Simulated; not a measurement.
**Al4Ga8N12 interface cell: levels of theory**

Aim: for Al4Ga8N12 interface cell, compare levels of theory; the runs are relaxing cell and atoms and single point.

Computed with an electronic-structure code (DFT PBEsol, scalar-relativistic, plane waves, PAW, and further levels as typed in the inputs, unless a step's input says otherwise).

## 1. The structure to begin with

Symmetry: Pmc2_1, No. 26, orthorhombic system. Conventional cell: a = 3.190 Å, b = 16.576 Å, c = 5.190 Å, α = 90.00°, β = 90.00°, γ = 90.00°. Ga (site symmetry m) is surrounded by 4 N at 1.95 to 1.96 Å. Around N (site symmetry m) lie 1 Al at 1.95 Å and 3 Ga at 1.95 to 1.96 Å. N (site symmetry m) has 4 Ga at 1.95 to 1.96 Å as nearest neighbours. Only part of the 12 independent sites is listed.

Coordinates:

```
CELL_PARAMETERS angstrom
3.19000 0.00000 0.00000
0.00000 5.19000 0.00000
0.00000 0.00000 16.57573
ATOMIC_POSITIONS crystal
Ga 0.00000 0.00000 0.00000
N 0.00000 0.37700 0.00000
Ga 0.50000 0.50000 0.05556
N 0.50000 0.87700 0.05556
Ga 0.50000 0.00000 0.16667
N 0.50000 0.37700 0.16667
Ga 0.00000 0.50000 0.22222
N 0.00000 0.87700 0.22222
Ga 0.00000 0.00000 0.33333
N 0.00000 0.37700 0.33333
Ga 0.50000 0.50000 0.38889
N 0.50000 0.87700 0.38889
Ga 0.50000 0.00000 0.50000
N 0.50000 0.37700 0.50000
Ga 0.00000 0.50000 0.55556
N 0.00000 0.87700 0.55556
Al 0.00000 0.00000 0.66667
N 0.00000 0.37700 0.66667
Al 0.50000 0.50000 0.72222
N 0.50000 0.87700 0.72222
Al 0.50000 0.00000 0.83333
N 0.50000 0.37700 0.83333
Al 0.00000 0.50000 0.88889
N 0.00000 0.87700 0.88889
```

## 2. Relaxing cell and atoms: Al4Ga8N12 interface cell, no spin

input.yaml

```yaml
crystal:
  lattice:
    - [3.19, 0.0, 0.0]
    - [0.0, 5.19, 0.0]
    - [0.0, 0.0, 16.5757262284]
  atoms:
    - { symbol: Ga, position: [0.0, 0.0, 0.0] }
    - { symbol: "N", position: [0.0, 0.377, 0.0] }
    - { symbol: Ga, position: [0.5, 0.5, 0.0555555556] }
    - { symbol: "N", position: [0.5, 0.877, 0.0555555556] }
    - { symbol: Ga, position: [0.5, 0.0, 0.1666666667] }
    - { symbol: "N", position: [0.5, 0.377, 0.1666666667] }
    - { symbol: Ga, position: [0.0, 0.5, 0.2222222222] }
    - { symbol: "N", position: [0.0, 0.877, 0.2222222222] }
    - { symbol: Ga, position: [0.0, 0.0, 0.3333333333] }
    - { symbol: "N", position: [0.0, 0.377, 0.3333333333] }
    - { symbol: Ga, position: [0.5, 0.5, 0.3888888889] }
    - { symbol: "N", position: [0.5, 0.877, 0.3888888889] }
    - { symbol: Ga, position: [0.5, 0.0, 0.5] }
    - { symbol: "N", position: [0.5, 0.377, 0.5] }
    - { symbol: Ga, position: [0.0, 0.5, 0.5555555556] }
    - { symbol: "N", position: [0.0, 0.877, 0.5555555556] }
    - { symbol: Al, position: [0.0, 0.0, 0.6666666667] }
    - { symbol: "N", position: [0.0, 0.377, 0.6666666667] }
    - { symbol: Al, position: [0.5, 0.5, 0.7222222222] }
    - { symbol: "N", position: [0.5, 0.877, 0.7222222222] }
    - { symbol: Al, position: [0.5, 0.0, 0.8333333333] }
    - { symbol: "N", position: [0.5, 0.377, 0.8333333333] }
    - { symbol: Al, position: [0.0, 0.5, 0.8888888889] }
    - { symbol: "N", position: [0.0, 0.877, 0.8888888889] }
scf:
  occupations: { method: fixed }
  n_extra_bands: 4
output:
  forces: true
  stress: true
  write_density: true
  write_potential: true
  elf: true
  volumetric_format: npy
kpoints:
  mp_grid: { grid: [6, 4, 2] }
hamiltonian:
  xc: pbesol
relax:
  f_tol: 0.015
  max_steps: 120
  cell: { fix: [a, b, angles] }
```

The run is started by

```sh
$ dft run input.yaml --threads 8 --pin off --max-ram 22528MiB --backend cpu --events-out ev --progress --plain --runs-dir out
```

The log of the run:

```text
Warning: RAYON_NUM_THREADS=8 ignored (pool sized by the plan → 8); use --threads N
scf.n_extra_bands = 4 over 88 filled bands (N_el = 176.0): the run solves 92 bands
Engine: dft, x86_64-unknown-linux-gnu
Pseudopotentials: kind: paw
Pseudopotential: Ga, paw, valence charge 13, recommended cutoff 420 eV (normal), Ga.paw
Pseudopotential: N, paw, valence charge 5, recommended cutoff 420 eV (normal), N.paw
Pseudopotential: Al, paw, valence charge 3, recommended cutoff 420 eV (normal), Al.paw
Functional definition: PBEsol
  exchange = pbesol_x
  correlation = pbesol_c
Crystal: 24 atoms, lattice volume = 274.429 Å³
Basis set: ecut = 420 eV, 5389 PW (Γ), exchange–correlation on 48×72×240 points (8 copies of the dense FFT grid, shifted against one another)
Bands: 92, of which v1, the nominal top of the filled ones, is band 88 counted from 1 (87 counted from 0)
Symmetry: 4 space group operations
Space group: Pmc21 (ITA 26), of the structure as read, at distance tolerance 6.5e-5 Å
k-points: 24 of 48 (time reversal used)
Non-local potential: Ga, projectors of the file, l = 0: 2, l = 1: 2, l = 2: 3, l = 3: 1
Non-local potential: N, projectors of the file, l = 0: 2, l = 1: 2, l = 2: 1
Non-local potential: Al, projectors of the file, l = 0: 2, l = 1: 2, l = 2: 1
PAW form: soft (Blöchl's): semilocal exchange-correlation on the pseudo side does not see the compensation charge
PAW frozen core: Ga, regenerated for the run's functional, and the local potential with it (the file was generated under x = pbe(κ = 0.804, μ = 0.2195149727645171), c = pbe(β = 0.06672455060314922))
PAW frozen core: N, regenerated for the run's functional, and the local potential with it (the file was generated under x = pbe(κ = 0.804, μ = 0.2195149727645171), c = pbe(β = 0.06672455060314922))
PAW frozen core: Al, regenerated for the run's functional, and the local potential with it (the file was generated under x = pbe(κ = 0.804, μ = 0.2195149727645171), c = pbe(β = 0.06672455060314922))
PAW one-centre angular grid: Ga, 590 points (default); XC on 64 Gauss nodes
PAW one-centre angular grid: N, 110 points (default); XC on 64 Gauss nodes
PAW one-centre angular grid: Al, 110 points (default); XC on 64 Gauss nodes
Initial density: superposition of atomic densities (neutral atoms: chi_scale 0, normalization atom), corrected by the library's trained network
Initial wavefunctions: pseudopotential atomic-orbital guess
Functional: x = pbesol(κ = 0.804, μ = 0.12345679012345678), c = pbesol(β = 0.046)
SCF iter   1: F=—  HF=-36606.290336 eV  |F-HF|=—  |Δ(HF+E_count)|=         —  Δρ=1.19e-2  dr2=3.94e-1  ethr=1.77e-3  ⟨swp⟩=4.9  Hψ=8729  notcnv=0  defer=26
preconditioner: auto → Resta (q_TF=auto, 2.534 Å⁻¹)  ε∞=5.7  [insulator: Δε(μ)=2.092 eV  Ē_g=13.681 eV  n_scr=78 (ndim 8)  ℏωp=29.7 eV  f_vac=0.000  ε∞_Penn≈5.7]
SCF iter   2: F=—  HF=-36606.179577 eV  |F-HF|=—  |Δ(HF+E_count)|=   1.11e-1  Δρ=1.84e-3  dr2=1.27e-2  ethr=2.24e-4  ⟨swp⟩=2.0  Hψ=3722  notcnv=0  defer=39
SCF iter   3: F=—  HF=-36606.177734 eV  |F-HF|=—  |Δ(HF+E_count)|=   1.84e-3  Δρ=9.39e-4  dr2=2.81e-3  ethr=7.21e-6  ⟨swp⟩=2.5  Hψ=3138  notcnv=0  defer=48
SCF iter   4: F=—  HF=-36606.177429 eV  |F-HF|=—  |Δ(HF+E_count)|=   3.04e-4  Δρ=1.59e-4  dr2=8.22e-5  ethr=1.60e-6  ⟨swp⟩=2.5  Hψ=3079  notcnv=0  defer=48
SCF iter   5: F=—  HF=-36606.177153 eV  |F-HF|=—  |Δ(HF+E_count)|=   2.77e-4  Δρ=1.21e-4  dr2=2.49e-5  ethr=4.67e-8  ⟨swp⟩=2.0  Hψ=4320  notcnv=0  defer=36
SCF iter   6: F=—  HF=-36606.177141 eV  |F-HF|=—  |Δ(HF+E_count)|=   1.17e-5  Δρ=2.22e-5  dr2=1.11e-6  ethr=1.41e-8  ⟨swp⟩=2.0  Hψ=4309  notcnv=0  defer=36
SCF iter   7: F=—  HF=-36606.177141 eV  |F-HF|=—  |Δ(HF+E_count)|=   5.59e-7  Δρ=1.03e-5  dr2=2.95e-7  ethr=5.68e-11  ⟨swp⟩=8.1  Hψ=15598  notcnv=0
SCF iter   8: F=-36606.177141 eV  HF=-36606.177141 eV  |F-HF|=2.90e-9  |Δ(HF+E_count)|=   2.32e-8  Δρ=2.78e-6  dr2=1.93e-8  ethr=5.68e-11  ⟨swp⟩=8.0  Hψ=14431  notcnv=0
SCF 1 converged in 8 iterations: F = -36606.177141 eV  dr2 = 1.93e-8
relax step   1: F+E_penalty+E_count = -36606.17714144 eV  Δ(F+E_penalty+E_count) = +0.000e0 eV  max|allowed force component| = 7.622e-1 eV/Å  Δτ_max = 0.0000 Å  P = -5.658 GPa  Ω = 274.429 Å³  fix = [a, b, alpha, beta, gamma]  reactions: a -5.459, b -5.991 GPa  (8 SCF iters, dr2 threshold 1.00e-7 eV, accepted)
[... from here on, the SCF cycles and remarks between the steps are left out ...]
relax step   2: F+E_penalty+E_count = -36606.37085358 eV  Δ(F+E_penalty+E_count) = -1.937e-1 eV  max|allowed force component| = 3.952e-1 eV/Å  Δτ_max = 0.0595 Å  P = -3.689 GPa  Ω = 271.165 Å³  energy of the carried Pulay correction = +1.041e-2 eV  fix = [a, b, alpha, beta, gamma]  reactions: a -4.273, b -5.192 GPa  (7 SCF iters, dr2 threshold 2.40e-6 eV, accepted)
relax step   3: F+E_penalty+E_count = -36606.40310645 eV  Δ(F+E_penalty+E_count) = -3.225e-2 eV  max|allowed force component| = 7.053e-2 eV/Å  Δτ_max = 0.0358 Å  P = -2.791 GPa  Ω = 269.775 Å³  energy of the carried Pulay correction = +1.488e-2 eV  fix = [a, b, alpha, beta, gamma]  reactions: a -3.664, b -4.941 GPa  (6 SCF iters, dr2 threshold 2.40e-6 eV, accepted)
relax step   4: F+E_penalty+E_count = -36606.40347568 eV  Δ(F+E_penalty+E_count) = -3.692e-4 eV  max|allowed force component| = 2.018e-2 eV/Å  Δτ_max = 0.0037 Å  P = -2.898 GPa  Ω = 269.932 Å³  energy of the carried Pulay correction = +1.437e-2 eV  fix = [a, b, alpha, beta, gamma]  reactions: a -3.691, b -5.034 GPa  (5 SCF iters, dr2 threshold 3.11e-7 eV, accepted)
relax step   5: F+E_penalty+E_count = -36606.40349124 eV  Δ(F+E_penalty+E_count) = -1.556e-5 eV  max|allowed force component| = 1.721e-3 eV/Å  Δτ_max = 0.0017 Å  P = -2.919 GPa  Ω = 269.969 Å³  energy of the carried Pulay correction = +1.425e-2 eV  fix = [a, b, alpha, beta, gamma]  reactions: a -3.662, b -5.094 GPa  (6 SCF iters, dr2 threshold 2.55e-8 eV, accepted)
relax step   6: F+E_penalty+E_count = -36606.39096904 eV  Δ(F+E_penalty+E_count) = +1.252e-2 eV  max|allowed force component| = 1.712e-3 eV/Å  Δτ_max = 0.0000 Å  P = -2.989 GPa  Ω = 269.969 Å³  fix = [a, b, alpha, beta, gamma]  reactions: a -3.707, b -5.129 GPa  stress off target by 1.32e-1 GPa on what of the cell is left free  SCF on the basis re-selected at this cell (its energy is not comparable with the rows above)  (6 SCF iters)
relax step   7: F+E_penalty+E_count = -36606.39133865 eV  Δ(F+E_penalty+E_count) = -3.696e-4 eV  max|allowed force component| = 1.585e-3 eV/Å  Δτ_max = 0.0004 Å  P = -2.921 GPa  Ω = 269.868 Å³  energy of the carried Pulay correction = +3.273e-4 eV  fix = [a, b, alpha, beta, gamma]  reactions: a -3.657, b -5.104 GPa  (4 SCF iters, dr2 threshold 4.34e-8 eV, accepted)
relax step   8: F+E_penalty+E_count = -36606.39103905 eV  Δ(F+E_penalty+E_count) = +2.996e-4 eV  max|allowed force component| = 1.591e-3 eV/Å  Δτ_max = 0.0000 Å  P = -2.922 GPa  Ω = 269.868 Å³  fix = [a, b, alpha, beta, gamma]  reactions: a -3.657, b -5.104 GPa  stress off target by 4.31e-3 GPa on what of the cell is left free  SCF on the basis re-selected at this cell (its energy is not comparable with the rows above)  (5 SCF iters)
basis re-selected at this cell: Δ(F+E_penalty+E_count) = +2.996e-4 eV, ΔP = -0.001 GPa vs the last step (what re-selecting the basis moved, of the pressure what is left beyond the Pulay correction that the steps carried, after the strain that the cell walked since its last selection, with what the two solves' SCF thresholds leave and, on support functions, any second-order correction that the steps lacked; it is no measure of the basis error at this ecutwfc). This SCF's stress stands 4.31e-3 GPa from its target on what of the cell is left free (relax.cell.stress_tol is 5.00e-2 GPa) and its largest allowed force component is 1.59e-3 eV/Å (relax.f_tol is 1.50e-2 eV/Å): within both
SCF converged after 5 iterations
Free energy (F): -36606.391039 eV
Harris-Foulkes:  -36606.391039 eV  (|F-HF|=4.37e-11)
Internal energy: -36606.391039 eV  (E = F + TS)
E sigma→0 (E₀):  -36606.391039 eV
Fermi energy:    8.703558 eV
--- Per-component energies (eV) ---
  E_band       = -73.244340
  E_kinetic    = 2600.487488
  E_local      = -26641.600278  (includes V_loc(G=0)·N_el)
  E_nonlocal   = 4025.437571
  E_hartree    = 12515.030988
  E_xc         = -1421.592173
  E_vxc        = -1497.353521  (∫ρ·V_xc dr)
  E_paw        = -18918.395453  (= ΣΔE_a)
  E_vpaw       = -3590.277457  (= ΣTr[D̂ρ^β])
  E_aug_tail   = 0.000723  (compensation charges beyond the density's cutoff)
  E_ewald      = -8773.077469
  E_core_change = 7.317565  (= ΣΔE_core)
  E_smearing   = -0.000000  (= −TS)
  E_closure    = -0.000000  (closes the sum)
  Σ components = -36606.391039   (vs F -36606.391039, Δ=0.00e0)
--- Forces (eV/Å), atoms counted from 1 ---
  atom   1  Ga    -0.00000000    -0.00055085     0.00159094
  atom   2  N      0.00000000    -0.00049246    -0.00151454
  atom   3  Ga    -0.00000000    -0.00006457     0.00099238
  atom   4  N      0.00000000     0.00030067    -0.00029078
  atom   5  Ga    -0.00000000     0.00002492    -0.00002903
  atom   6  N      0.00000000     0.00027108    -0.00044735
  atom   7  Ga    -0.00000000    -0.00029880     0.00011968
  atom   8  N      0.00000000     0.00024220     0.00025335
  atom   9  Ga    -0.00000000    -0.00029880    -0.00011968
  atom  10  N      0.00000000     0.00024220    -0.00025335
  atom  11  Ga    -0.00000000     0.00002492     0.00002903
  atom  12  N      0.00000000     0.00027108     0.00044735
  atom  13  Ga    -0.00000000    -0.00006457    -0.00099238
  atom  14  N      0.00000000     0.00030067     0.00029078
  atom  15  Ga    -0.00000000    -0.00055085    -0.00159094
  atom  16  N      0.00000000    -0.00049246     0.00151454
  atom  17  Al    -0.00000000     0.00096367    -0.00117107
  atom  18  N      0.00000000     0.00019361     0.00095168
  atom  19  Al    -0.00000000     0.00001625    -0.00091659
  atom  20  N      0.00000000    -0.00059932    -0.00003940
  atom  21  Al    -0.00000000     0.00001625     0.00091659
  atom  22  N      0.00000000    -0.00059932     0.00003940
  atom  23  Al    -0.00000000     0.00096367     0.00117107
  atom  24  N      0.00000000     0.00019361    -0.00095168
  max |Σ_I F_I| component: 1.28e-5 eV/Å
--- Stress (GPa, compression-positive) ---
       -3.656877       0.000000      -0.000000
        0.000000      -5.103865       0.000000
       -0.000000       0.000000      -0.004312
  P = ⅓ Tr σ = -2.9217 GPa (-29.217 kbar)
--- Band table (eV; the first three rows and the last of 24) ---
  k-point 0: bands = ["-7.1018", "-6.8292", "-6.6725", "-6.3298", "-6.2606", "-6.2243", "-6.1345", "-6.0838", "-5.9475", "-5.6323", "-4.9306", "-4.7437", "-4.6650", "-4.6571", "-4.6540", "-4.6418", "-4.6257", "-4.6115", "-4.6111", "-4.5904", "-4.5877", "-4.5816", "-4.5813", "-4.5440", "-4.5229", "-4.5113", "-4.4973", "-4.4868", "-4.4636", "-4.4595", "-4.4358", "-4.4286", "-4.4243", "-4.4181", "-4.4181", "-4.4090", "-4.3867", "-4.3726", "-4.3397", "-4.3341", "-4.3222", "-4.3218", "-4.2956", "-4.2837", "-4.2812", "-4.0598", "-3.6038", "-3.4220", "-2.9694", "-2.8593", "-2.6269", "-2.5625", "1.7570", "2.1029", "2.3315", "2.4043", "3.0923", "3.4272", "3.6769", "3.9099", "3.9212", "4.6997", "4.8434", "5.0461", "6.0060", "6.0877", "6.1987", "6.3366", "6.3422", "6.5315", "6.8383", "7.0836", "7.1158", "7.1490", "7.4126", "7.4356", "7.4605", "7.6503", "7.7458", "7.7586", "7.8980", "8.0382", "8.2078", "8.3678", "8.4583", "8.6431", "8.6615", "8.7036", "10.9579", "12.3258", "12.6114", "13.3018"]
[... 3 lines left out ...]
--- Relaxed structure (6 steps of the walk, 6 accepted, 2 SCFs on fresh bases) ---
  F+E_penalty+E_count = -36606.39103905 eV   max|allowed force component| = 1.591e-3 eV/Å   (the final SCF, on the basis selected at the relaxed cell)
  cell:  # Å, volume = 269.8677 Å³
    - [3.19, -6.509512672962137e-129, 2.2372826153040713e-81]
    - [-1.0590711840963477e-128, 5.19, 1.1877137039336966e-126]
    - [1.1625261481767726e-80, 3.7932981106211725e-126, 16.30019453216302]
  atoms:
    - { symbol: Ga, position: [9.50080110897375e-19, 0.001334883731395035, -0.003711770110385509] }
    - { symbol: N, position: [1.0415128232879624e-18, 0.37997433158632915, -0.004542080658549052] }
    - { symbol: Ga, position: [0.5, 0.5014710564697306, 0.05234348469818386] }
    - { symbol: N, position: [0.5, 0.8790654281491432, 0.052694180099870834] }
    - { symbol: Ga, position: [0.5, 0.0027196714853868734, 0.16534666584449384] }
    - { symbol: N, position: [0.5, 0.379311927000898, 0.16518739927622741] }
    - { symbol: Ga, position: [7.508724806076931e-21, 0.5027541937852189, 0.22133382908507415] }
    - { symbol: N, position: [7.24190067095028e-21, 0.8793145165918541, 0.22147242077628052] }
    - { symbol: Ga, position: [-5.049953376752625e-19, 0.0027541937852188555, 0.33422172648159254] }
    - { symbol: N, position: [-4.2531016656076834e-19, 0.379314516591854, 0.3340831347903862] }
    - { symbol: Ga, position: [0.5, 0.5027196714853869, 0.39020888972217294] }
    - { symbol: N, position: [0.5, 0.8793119270008979, 0.3903681562904394] }
    - { symbol: Ga, position: [0.5, 0.0014710564697305276, 0.503212070868483] }
    - { symbol: N, position: [0.5, 0.37906542814914307, 0.5028613754667958] }
    - { symbol: Ga, position: [-1.1911985062949298e-18, 0.501334883731395, 0.5592673256770523] }
    - { symbol: N, position: [-1.5787626545721077e-18, 0.8799743315863292, 0.5600976362252156] }
    - { symbol: Al, position: [-7.047090498103075e-19, -0.0027433433895083493, 0.6699687671911272] }
    - { symbol: N, position: [-1.0355128236925679e-18, 0.3706232567504864, 0.672253269943962] }
    - { symbol: Al, position: [0.5, 0.49670928963076594, 0.7236295622906652] }
    - { symbol: N, position: [0.5, 0.8714647882083009, 0.7219668683662513] }
    - { symbol: Al, position: [0.5, -0.0032907103692341026, 0.8319259932760017] }
    - { symbol: N, position: [0.5, 0.3714647882083008, 0.8335886872004156] }
    - { symbol: Al, position: [1.2002357691384969e-18, 0.4972566566104917, 0.8855867883755396] }
    - { symbol: N, position: [2.1873360604459835e-18, 0.8706232567504867, 0.883302285622705] }
```

It took 21 s on 8 threads of AMD EPYC 9R45 (Zen 5), shared host; peak memory 1.6 GiB.

Step by step:

```csv
step,energy from step 1 (eV/cell),largest force component (eV/Å),pressure (GPa),volume (Å³)
1,0.0000,0.7622,-5.66,274.43
2,-0.1937,0.3952,-3.69,271.16
3,-0.2260,0.0705,-2.79,269.77
4,-0.2263,0.0202,-2.90,269.93
5,-0.2263,0.0017,-2.92,269.97
6,-0.2138,0.0017,-2.99,269.97
7,-0.2142,0.0016,-2.92,269.87
8,-0.2139,0.0016,-2.92,269.87
```

Step 1 is the start. Steps 6, 8 each repeat the geometry before them on a plane-wave basis chosen anew, so the energy can jump there without any move.

|  | before | after | change |
| --- | --- | --- | --- |
| a (Å) | 3.190 | 3.190 | 0.0 % |
| b (Å) | 5.190 | 5.190 | 0.0 % |
| c (Å) | 16.576 | 16.300 | -1.7 % |
| volume (Å³/atom) | 11.43 | 11.24 | -1.7 % |
| shortest distance (Å) | 1.949 | 1.892 | -3.0 % |
| space group (0.01 Å) | Pmc2_1 | Pmc2_1 | same |

The run keeps the 4 symmetry operations of the start, so it could not have lowered the symmetry.

Density in a lattice plane of the grid's cell (edges 5.19 and 16.30 Å, at 0.000 of the third edge), which holds Ga and N and Al.

Ten even steps from '0' (0.04 e/Å³) to '9' (50.47 e/Å³):
```
00000000
00000000
00000000
00000000
00000000
00000000
00000000
00000000
00007000
00000000
00000000
00000000
50000000
00000000
00001000
00003000
00000000
00000000
00000000
90000000
```
Columns run along the first of these edges and rows up along the second, over one cell in 8 and 20 even steps from the bottom left corner. Atoms in the plane (fractional): Ga at (0.00, 1.00), N at (0.38, 1.00), Ga at (0.50, 0.22), N at (0.88, 0.22), Ga at (0.00, 0.33), N at (0.38, 0.33), Ga at (0.50, 0.56), N at (0.88, 0.56), Al at (1.00, 0.67), N at (0.37, 0.67), Al at (0.50, 0.89), N at (0.87, 0.88).

ELF in the same plane.

Ten even steps from ' ' (0.01) to '@' (0.88):
```
::::##@@@@..--==
%%..      ==@@==
%%..  ..  ==%%%%
..      ..  ..::
..  ..--::      
  ==@@##@@::    
  ==@@**%%......
@@..::--..::##@@
%%::  ......@@..
++    ..::..==##
                
....--++==    ..
  ..@@--%%::  ::
..::%%@@%%....::
%%....::  ::%%%%
%%..  ::  ::%%++
--    ......::==
                
::..++%%**    ..
--..@@  %%::  ..
```
Columns run along the first of these edges and rows up along the second, over one cell in 8 and 20 even steps from the bottom left corner. Atoms in the plane (fractional): Ga at (0.00, 1.00), N at (0.38, 1.00), Ga at (0.50, 0.22), N at (0.88, 0.22), Ga at (0.00, 0.33), N at (0.38, 0.33), Ga at (0.50, 0.56), N at (0.88, 0.56), Al at (1.00, 0.67), N at (0.37, 0.67), Al at (0.50, 0.89), N at (0.87, 0.88).

Both are smooth fields of the valence electrons: close to the nuclei they are not physical.

Outside the cores ELF peaks at 0.90 on the N–Al line, 0.8 Å from N; 0.85 on the N–Ga line, 0.7 Å from N; 0.85 in the shell around N, 0.6 Å from N.

[end of part 1 of 2]
